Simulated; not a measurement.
# TePtSe: one candidate of a structure search

Aim: relax a trial structure of TePtSe and see where it ends.

Program: an electronic-structure code. Level of theory: DFT PBE, scalar-relativistic, plane waves, PAW. These are calculated values, not measurements.

### Step 1. The starting structure

It takes space group P2/m (No. 10, monoclinic). The conventional cell has a = 4.299 Å, b = 3.523 Å, c = 5.507 Å, α = 90.00°, β = 99.38°, γ = 90.00°. Te (site symmetry 2/m) is surrounded by 2 Se at 2.75 Å. Pt (site symmetry 2/m) has 2 Se at 2.15 Å as nearest neighbours. Se (site symmetry 2/m) has 2 Pt at 2.15 Å as nearest neighbours.

As a file:

```cif
data_structure
_symmetry_space_group_name_H-M 'P 1'
_symmetry_Int_Tables_number 1
_cell_length_a 4.2988
_cell_length_b 3.5228
_cell_length_c 5.5073
_cell_angle_alpha 90.000
_cell_angle_beta 99.380
_cell_angle_gamma 90.000
_cell_volume 82.28
loop_
_atom_site_label
_atom_site_type_symbol
_atom_site_fract_x
_atom_site_fract_y
_atom_site_fract_z
_atom_site_occupancy
Te1 Te 0.50000 0.00000 0.50000 1
Pt1 Pt 0.00000 0.00000 0.00000 1
Se1 Se 0.50000 0.00000 0.00000 1
```

The cell is invented: random cell by space group and Wyckoff sites (P2/m, No. 10). Its size is a rough estimate.

### Step 2. Probe: one point on a coarse mesh

The input, input.yaml:

```yaml
crystal:
  lattice:
    - [4.29875039, 0.0, 0.0]
    - [0.0, 3.52277601, 0.0]
    - [-0.89761037, 0.0, 5.4336413]
  atoms:
    - { symbol: Te, position: [0.5, 0.0, 0.5] }
    - { symbol: Pt, position: [0.0, 0.0, 0.0] }
    - { symbol: Se, position: [0.5, 0.0, 0.0] }
basis:
  ecutwfc: 420
kpoints:
  mp_grid: { grid: [4, 6, 4] }
hamiltonian:
  xc: pbe
scf:
  occupations: { method: gaussian, width: 0.1 }
  lower_state_search: "off"
output:
  forces: true
  stress: true
  eigenvalues: true
```

The run is started by

```bash
> dft run input.yaml --threads 4 --pin off --max-ram 8192MiB --backend cpu --events-out ev --progress --plain --runs-dir out
```

The log of the run (excerpt; [...] marks lines left out):

```text
Warning: RAYON_NUM_THREADS=4 ignored (pool sized by the plan → 4); use --threads N
[...]
Pseudopotentials: kind: paw
Pseudopotential: Te, paw, valence charge 16, recommended cutoff 420 eV (normal), Te.paw
Pseudopotential: Pt, paw, valence charge 18, recommended cutoff 420 eV (normal), Pt.paw
Pseudopotential: Se, paw, valence charge 16, recommended cutoff 420 eV (normal), Se.paw
Functional definition: PBE
[...]
Crystal: 3 atoms, lattice volume = 82.285 Å³
Basis set: ecut = 420 eV, 1609 PW (Γ), exchange–correlation on 60×48×80 points (8 copies of the dense FFT grid, shifted against one another)
Bands: 30, of which v1, the nominal top of the filled ones, is band 25 counted from 1 (24 counted from 0)
Symmetry: 4 space group operations
[...]
SCF iter   6: F=-24969.821144 eV  HF=-24969.821144 eV  |F-HF|=2.81e-8  |Δ(HF+E_count)|=   2.92e-7  Δρ=6.68e-6  dr2=6.61e-8  ethr=2.00e-10  ⟨swp⟩=6.5  Hψ=6053  notcnv=0
[...]
SCF converged after 6 iterations
Free energy (F): -24969.821144 eV
[...]
E sigma→0 (E₀):  -24969.814974 eV
Entropy (-TS):   -0.012340 eV (-4.113 meV/atom)
Fermi energy:    9.699283 eV
[...]
--- Forces (eV/Å), atoms counted from 1 ---
  atom   1  Te     0.00000000     0.00000000     0.00000000
  atom   2  Pt     0.00000000     0.00000000     0.00000000
  atom   3  Se     0.00000000     0.00000000     0.00000000
[...]
--- Stress (GPa, compression-positive) ---
       34.055676       0.000000      -5.557630
        0.000000      -0.730401       0.000000
       -5.557623       0.000000       4.910035
  P = ⅓ Tr σ = 12.7451 GPa (127.451 kbar)
--- Band table (eV; the first three rows and the last of 40) ---
[...]
```

It took 1.5 s on 4 threads of Arm Neoverse V2, shared host; peak memory 0.44 GiB.

The probe gives pressure 12.7 GPa, largest force 0.00 eV/Å, gap on this mesh none (metal). A cheap, loose relaxation comes first.

### Step 3. Spin check on a coarse mesh

input.yaml, as its differences from that of step 2:

```diff
@@ -7,3 +7,3 @@
     - { symbol: Te, position: [0.5, 0.0, 0.5] }
-    - { symbol: Pt, position: [0.0, 0.0, 0.0] }
+    - { symbol: Pt, position: [0.0, 0.0, 0.0], spin: 1.0 }
     - { symbol: Se, position: [0.5, 0.0, 0.0] }
@@ -22 +22,4 @@
   eigenvalues: true
+  populations: true
+magnetization:
+  spin_polarized: true
```

The run is started by

```bash
> dft run input.yaml --threads 4 --pin off --max-ram 8192MiB --backend cpu --events-out ev --progress --plain --runs-dir out
```

The log of the run (excerpt; [...] marks lines left out):

```text
[...]
SCF converged after 16 iterations
Magnetization: 0.0000 μB (25.0000 up, 25.0000 down)
Absolute magnetization: 0.0000 μB (∫|ρ↑−ρ↓|, with the PAW one-centre terms)
Spin contamination: 0.0000 ħ² per cell (⟨S²⟩ above its minimum at these occupations)
Per-site moments (μB) at R_I (Å): [(7.976877643911723e-6, 1.1358770459334493), (2.154148776855447e-6, 0.8866172679375001), (-2.8724058122908807e-7, 0.8866172679375001)]
[...]
--- Stress (GPa, compression-positive) ---
       34.055743       0.000000      -5.557496
        0.000000      -0.730397       0.000000
       -5.557496       0.000000       4.909941
  P = ⅓ Tr σ = 12.7451 GPa (127.451 kbar)
--- Band table (eV; the first three rows and the last of 80) ---
[...]
--- Löwdin populations: 3 sites ---
  site symbol       q [e]    m [muB]
     0     Te     15.9214     0.0000
     1     Pt     17.8748     0.0000
     2     Se     15.9899    -0.0000
  spilling = 0.004279 (of n_electrons = 50.000000)
```

Wall time 5.5 s (4 threads of Arm Neoverse V2, shared host); peak memory 0.51 GiB.

Per atom:

| atom | Löwdin electrons |
| --- | --- |
| Te1 | 15.92 |
| Pt2 | 17.87 |
| Se3 | 15.99 |

The Löwdin counts miss 0.21 of the 50 electrons, which the atomic orbitals do not span, so they are no charges.

The same cell is solved with trial moments on Pt. The largest site moment that stays is 0.00 μB and the cell's total 0.00 μB. The workflow keeps spin only above 0.25 μB on a site, so the next run goes without spin.

(Continued in part 2 of 3.)
